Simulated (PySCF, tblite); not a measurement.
# C₄H₅BSe+ (doublet): geometry, infrared bands and EPR parameters

Wanted: the infrared bands and EPR parameters of C₄H₅BSe+ (doublet) (`B[C+]1[CH]C=C[Se]1`), by calculation.

Computed with tblite 0.8.0 and PySCF 2.14.0, with density-fitted response routines of our own, on a single molecule in the gas phase. Atoms are numbered from 0 throughout.

## 1. The molecule as given

11 atoms, charge 1, multiplicity 2; geometry from: force field or distance geometry start.

Bonds of the start (Å): B0–C1 1.58, C1–C2 1.49, C2–C3 1.50, C3–C4 1.33, C4–Se5 1.91, Se5–C1 1.91, B0–H6 1.18, B0–H7 1.17, C2–H8 1.11, C3–H9 1.09, C4–H10 1.09.

## 2. Optimising the geometry with GFN2-xTB

What the job is given:

```
{"job": {"kind": "relax", "xc": "GFN2-xTB", "basis": "xTB"}, "charge": 1, "multiplicity": 2}
B      2.286700    -0.112200    -0.194800
C      0.713000    -0.171100    -0.164700
C     -0.092200     0.824800     0.587600
C     -1.533300     0.535900     0.266900
C     -1.787000    -0.508000    -0.515800
Se    -0.268300    -1.476200    -1.160700
H      2.852900     0.733300     0.403600
H      2.895400    -0.895900    -0.818800
H      0.079400     0.725600     1.677300
H     -2.339100     1.131700     0.690100
H     -2.801900    -0.785300    -0.796700
```

The run is started by

```console
$ OMP_NUM_THREADS=1 python probes_run.py task.json out
```

One launch serves the whole session: the jobs run in the order shown.

Standard output:

```text
step      E/eV     max force
  0    -406.44108    5.415
  1    -406.90948    3.228
  2    -407.24681    1.973
  3    -407.33660    0.957
  4    -407.38913    0.940
  5    -407.46693    0.711
  6    -407.51357    0.711
  7    -407.55657    0.519
  8    -407.58932    0.503
  9    -407.62450    0.622
 10    -407.66671    0.703
 11    -407.69788    0.763
 12    -407.72215    0.325
 13    -407.73175    0.296
 14    -407.73829    0.307
 15    -407.74481    0.226
 16    -407.75103    0.180
 17    -407.75430    0.199
 18    -407.76190    0.303
 19    -407.76868    0.290
 20    -407.77560    0.206
 21    -407.78086    0.202
 22    -407.78554    0.197
 23    -407.79083    0.282
 24    -407.79742    0.293
 25    -407.80452    0.215
 26    -407.81140    0.218
 27    -407.81812    0.205
 28    -407.82410    0.207
 29    -407.82997    0.255
 30    -407.83559    0.256
 31    -407.84068    0.221
 32    -407.84528    0.232
 33    -407.85091    0.195
 34    -407.85736    0.188
 35    -407.86122    0.173
 36    -407.86478    0.175
 37    -407.86677    0.097
 38    -407.86789    0.096
 39    -407.86884    0.102
 40    -407.87011    0.089
 41    -407.87236    0.102
 42    -407.87406    0.121
 43    -407.87553    0.120
 44    -407.87700    0.113
 45    -407.87891    0.127
 46    -407.88105    0.169
 47    -407.88325    0.196
 48    -407.88548    0.189
 49    -407.88791    0.159
 50    -407.89015    0.156
 51    -407.89228    0.109
 52    -407.89349    0.086
 53    -407.89414    0.078
 54    -407.89463    0.073
 55    -407.89518    0.072
 56    -407.89563    0.055
 57    -407.89604    0.056
 58    -407.89648    0.074
 59    -407.89716    0.087
 60    -407.89792    0.104
 61    -407.89847    0.065
 62    -407.89870    0.047
 63    -407.89884    0.035
 64    -407.89895    0.032
 65    -407.89923    0.040
 66    -407.89937    0.031
 67    -407.89962    0.039
 68    -407.89983    0.042
 69    -407.90008    0.046
 70    -407.90028    0.044
 71    -407.90044    0.037
 72    -407.90059    0.029
 73    -407.90071    0.028
 74    -407.90079    0.024
 75    -407.90083    0.017
 76    -407.90086    0.018
 77    -407.90088    0.015
 78    -407.90090    0.012
 79    -407.90091    0.008
```

The steps of the relaxation: (not every step is listed)

| step | energy from step 0 (eV) | largest force (eV/Å) |
| --- | --- | --- |
| 0 | 0.0000 | 5.4146 |
| 1 | -0.4684 | 3.2281 |
| 2 | -0.8057 | 1.9729 |
| 3 | -0.8955 | 0.9569 |
| 4 | -0.9481 | 0.9396 |
| 5 | -1.0258 | 0.7112 |
| 6 | -1.0725 | 0.7113 |
| 7 | -1.1155 | 0.5189 |
| 8 | -1.1482 | 0.5034 |
| 14 | -1.2972 | 0.3075 |
| 20 | -1.3345 | 0.2057 |
| 26 | -1.3703 | 0.2181 |
| 32 | -1.4042 | 0.2324 |
| 38 | -1.4268 | 0.0965 |
| 44 | -1.4359 | 0.1134 |
| 50 | -1.4491 | 0.1559 |
| 56 | -1.4545 | 0.0552 |
| 62 | -1.4576 | 0.0471 |
| 68 | -1.4588 | 0.0420 |
| 74 | -1.4597 | 0.0243 |
| 75 | -1.4597 | 0.0167 |
| 76 | -1.4598 | 0.0176 |
| 77 | -1.4598 | 0.0148 |
| 78 | -1.4598 | 0.0121 |
| 79 | -1.4598 | 0.0083 |

Close pairs (by a distance rule), those that changed most:

| bond | before (Å) | after (Å) | change (Å) |
| --- | --- | --- | --- |
| C1–C2 | 1.485 | 1.375 | -0.110 |
| C2–C3 | 1.504 | 1.398 | -0.107 |
| C4–Se5 | 1.913 | 1.807 | -0.106 |
| C1–Se5 | 1.913 | 1.982 | +0.069 |
| B0–C1 | 1.575 | 1.512 | -0.063 |
| C3–C4 | 1.329 | 1.392 | +0.063 |
| C2–H8 | 1.108 | 1.078 | -0.030 |
| B0–H6 | 1.180 | 1.169 | -0.011 |

The final coordinates are the input of the step that follows.

## 3. Harmonic vibrations with GFN2-xTB

What the job is given:

```
{"job": {"kind": "ir", "xc": "GFN2-xTB", "basis": "xTB"}, "charge": 1, "multiplicity": 2}
B      2.241143    -0.140194    -0.150771
C      0.731432    -0.072269    -0.115924
C     -0.165117     0.530536     0.734764
C     -1.519108     0.335151     0.447995
C     -1.775623    -0.451586    -0.671771
Se    -0.288420    -1.057410    -1.500791
H      2.884649     0.795756    -0.428870
H      2.805435    -1.139547     0.074272
H      0.166502     1.118377     1.575018
H     -2.309924     0.767706     1.039649
H     -2.765545    -0.683849    -1.029536
```

Standard output:

```text
mode    cm-1     km/mol
  1      83.1      5.64
  2     147.5      4.41
  3     179.6      3.16
  4     339.6      7.41
  5     390.9      1.71
  6     449.8      4.62
  7     454.3     15.57
  8     666.4     13.02
  9     677.3      7.49
 10     738.2     70.90
 11     744.7     33.66
 12     772.3      2.16
 13     820.6     11.51
 14     869.1      2.03
 15     962.4     33.08
 16    1046.7     72.47
 17    1056.8     28.61
 18    1100.0      3.47
 19    1166.9      0.70
 20    1275.7     10.99
 21    1337.2     51.32
 22    1423.2     83.49
 23    2609.5     19.97
 24    2635.7      5.64
 25    3096.0      8.64
 26    3107.4     13.75
 27    3116.2     18.32
```

Which atoms move in the most intense modes:

| cm⁻¹ | km/mol | atoms |
| --- | --- | --- |
| 738 | 70.9 | H6 30 %, H7 29 %, B0 29 % |
| 745 | 33.7 | H10 61 %, C4 12 % |
| 962 | 33.1 | C1 24 %, C2 24 %, H6 17 %, H7 15 % |
| 1047 | 72.5 | H10 22 %, H7 16 %, H6 16 %, B0 12 % |
| 1057 | 28.6 | H10 47 %, H9 15 %, H7 12 %, H6 11 % |
| 1337 | 51.3 | C2 41 %, C3 38 % |
| 1423 | 83.5 | C1 33 %, C2 24 %, C3 24 % |
| 2610 | 20.0 | H7 48 %, H6 47 % |

## 4. EPR parameters: B3LYP/def2-TZVP-core+pcH-1

The job, as its differences from that of step 3:

```diff
@@ -1,2 +1,2 @@
-{"job": {"kind": "ir", "xc": "GFN2-xTB", "basis": "xTB"}, "charge": 1, "multiplicity": 2}
+{"job": {"kind": "epr", "basis": "pcH-1"}, "charge": 1, "multiplicity": 2}
 B      2.241143    -0.140194    -0.150771
```

Method: UKS B3LYP, def2-TZVP-core on Se, pcH-1 on B C H, non-relativistic, mean-field spin-orbit, GIAO.

Standard output:

```text
UKS, coarse grid
  cycle   1  E = -2581.47469921  |g| = 1.49e+00
  cycle   2  E = -2581.38235334  |g| = 8.35e-01
  cycle   3  E = -2581.34685619  |g| = 6.50e-01
  cycle   4  E = -2581.52160551  |g| = 2.09e-01
  cycle   5  E = -2581.54856792  |g| = 4.25e-02
  cycle   6  E = -2581.54869209  |g| = 4.25e-02
  cycle   7  E = -2581.54977692  |g| = 9.55e-03
  cycle   8  E = -2581.54984961  |g| = 4.51e-03
  cycle   9  E = -2581.54989204  |g| = 3.53e-03
  cycle  10  E = -2581.54991679  |g| = 1.85e-03
  cycle  11  E = -2581.54992979  |g| = 1.50e-03
  cycle  12  E = -2581.54993341  |g| = 8.72e-04
UKS, final grid
  cycle   1  E = -2581.54996096  |g| = 6.77e-04
  cycle   2  E = -2581.54996064  |g| = 1.54e-03
  cycle   3  E = -2581.54996201  |g| = 2.88e-04
  cycle   4  E = -2581.54996239  |g| = 3.12e-04
  cycle   5  E = -2581.54996268  |g| = 1.19e-04
  cycle   6  E = -2581.54996271  |g| = 4.05e-05
  cycle   7  E = -2581.54996272  |g| = 2.97e-05
E = -2581.54996272 Eh   <S^2> = 0.7597 (exact 0.7500)
g shifts (ppm)      1          2          3
  rmc          -144       -144       -144
  gc             27          0         31
  oz_so      -16517       7824      14760
  total      -16599       7713      14653
hyperfine (MHz)  atom isotope    a_iso     a_fc   dipolar eigenvalues
    0   11B     -24.74     -24.80     -5.80     -0.33      6.13
    1   13C      35.25      36.92    -35.44    -33.39     68.83
    2   13C     -16.61     -16.69     -5.63      1.60      4.03
    3   13C       9.32       9.44    -18.92    -17.70     36.62
    4   13C      23.92      22.95    -27.56    -27.21     54.77
    5  77Se      14.87      15.46    -50.02    -37.31     87.33
    6    1H     115.30     115.30     -4.01     -2.34      6.35
    7    1H     113.07     113.08     -4.04     -2.43      6.47
    8    1H       0.72       0.75     -3.48     -1.53      5.01
    9    1H     -16.19     -16.24    -10.16     -2.78     12.94
   10    1H     -22.16     -22.34    -13.60     -2.98     16.58
```

Run time: 2.3 min. Hardware: 1 thread of Arm Neoverse V2, shared host; peak memory 1.1 GiB.

Principal g values 1.98572, 2.01003, 2.01697; g(iso) = 2.00424, against 2.00232 for a free electron.

Mean a(iso) over the nuclei that a row names, and the largest dipolar term of the row (other rows stand at the frozen geometry):

| nuclei | isotope | a(iso) (MHz) | a(iso) (G, at g = 2.0023) | largest dipolar term (MHz) |
| --- | --- | --- | --- | --- |
| H6, H7 | 1H | 114.2 | 40.7 | 6.5 |
| C1 | 13C | 35.2 | 12.6 | 68.8 |
| B0 | 11B | -24.7 | -8.8 | 6.1 |
| C4 | 13C | 23.9 | 8.5 | 54.8 |
| H10 | 1H | -22.2 | -7.9 | 16.6 |
| C2 | 13C | -16.6 | -5.9 | -5.6 |
| H9 | 1H | -16.2 | -5.8 | 12.9 |
| Se5 | 77Se | 14.9 | 5.3 | 87.3 |
| C3 | 13C | 9.3 | 3.3 | 36.6 |
| H8 | 1H | 0.7 | 0.3 | 5.0 |

Mulliken spin populations:

| atom | value (e) |
| --- | --- |
| B0 | -0.02 |
| C1 | 0.45 |
| C2 | -0.07 |
| C3 | 0.21 |
| C4 | 0.32 |
| Se5 | 0.04 |
| H6 | 0.05 |
| H7 | 0.05 |
| H8 | 0.00 |
| H9 | -0.01 |
| H10 | -0.01 |

In first order the couplings over 0.8 MHz of 1H, 11B give 48 distinct lines over 121.7 G, if the averaged nuclei exchange fast; the same motion can average rows kept apart here too.

The fields below are evaluated on a grid from the run's orbitals.

ELF in a plane through or near 9 of the atoms.

Values, 10 rows by 14 columns:
```
0.00 0.00 0.00 0.00 0.00 0.00 0.00 0.00 0.00 0.00 0.00 0.00 0.00 0.00
0.00 0.00 0.00 0.00 0.00 0.00 0.02 0.03 0.00 0.00 0.00 0.00 0.00 0.00
0.00 0.00 0.00 0.00 0.00 0.11 0.98 0.97 0.06 0.03 0.21 0.00 0.00 0.00
0.00 0.00 0.01 0.10 0.02 0.03 0.89 0.94 0.28 0.92 1.00 0.78 0.00 0.00
0.00 0.00 0.19 0.64 0.23 0.50 0.72 0.37 0.92 0.33 0.88 0.17 0.00 0.00
0.00 0.01 0.16 0.65 0.88 0.95 0.47 0.32 0.32 0.79 0.38 0.16 0.00 0.00
0.00 0.00 0.13 0.63 0.26 0.29 0.72 0.18 0.77 0.23 1.00 0.99 0.05 0.00
0.00 0.00 0.00 0.04 0.01 0.13 0.68 0.63 0.27 0.12 0.71 0.72 0.00 0.00
0.00 0.00 0.00 0.00 0.00 0.11 0.75 0.87 0.68 0.03 0.00 0.00 0.00 0.00
0.00 0.00 0.00 0.00 0.00 0.00 0.03 0.11 0.04 0.00 0.00 0.00 0.00 0.00
```
The map spans 10.9 Å across and 9.1 Å up, centred on the molecule. Atoms in the plane (x, y in Å): B0 (-2.2, -0.2), C1 (-0.7, -0.1), C2 (0.2, 0.9), C3 (1.5, 0.5), C4 (1.8, -0.8), Se5 (0.3, -1.8), H8 (-0.2, 1.9), H9 (2.3, 1.3), H10 (2.8, -1.3).

log10 of the density (e/Å³) in the same plane.

Ten even steps from '0' (-4.0) to '9' (1.8):
```
0000000000000000000000000000
0000000000000000000000000000
0000000000011211100000000000
0000000000123332211110000000
0000000001244544323322100000
0000011112345665444443210000
0001122333456776556654320000
0011234444456787667765320000
0012345555566797787655320000
0022456666677776787654320000
0123456697789765677655421000
0022456666667666679766431000
0012345555566677677776532100
0011234444456798766666431000
0000122223456798655444321000
0000011112355666654332210000
0000000012344555543211000000
0000000001233444432100000000
0000000000112222211000000000
0000000000001111100000000000
```
The map spans 10.9 Å across and 9.1 Å up, centred on the molecule. Atoms in the plane (x, y in Å): B0 (-2.2, -0.2), C1 (-0.7, -0.1), C2 (0.2, 0.9), C3 (1.5, 0.5), C4 (1.8, -0.8), Se5 (0.3, -1.8), H8 (-0.2, 1.9), H9 (2.3, 1.3), H10 (2.8, -1.3).

On the surface of density 0.002 e/bohr³ the electrostatic potential runs from 3.80 to 6.56 V.

The spin density lies nearest to C1 32 %; C4 23 %; C3 15 %; Se5 9 %.

## 5. What came out

```
                                 quantity                    value
strongest single infrared mode (GFN2-xTB)     1423 cm⁻¹, 83 km/mol
             zero-point energy (GFN2-xTB)            44.7 kcal/mol
                           g(iso) (B3LYP)                  2.00424
                                     ⟨S²⟩       0.760 (exact 0.75)
       largest a(iso) (averaged by class)  1H on H6, H7, 114.2 MHz
```

Over 79 steps the energy fell by 1.460 eV; of the close pairs, C1–C2 changed most, 1.485 to 1.375 Å. No mode is imaginary among the 27: a minimum at this level. The strongest single mode, at 1423 cm⁻¹, has its largest shares on C1, C2 and C3 (the list is cut at 3 atoms). GFN2-xTB is a fitted tight-binding method: band positions and strengths are rough. Its intensities can rank the bands wrongly. The largest spin populations lie on C1 (0.45 e), C4 (0.32 e). The isotropic g lies 1.9 ppt above the free-electron value. The hyperfine terms hold no scalar relativity, which the heavier nuclei need. The conformer search found further structures of the same energy, which may be mirror or relabelled copies of this one.
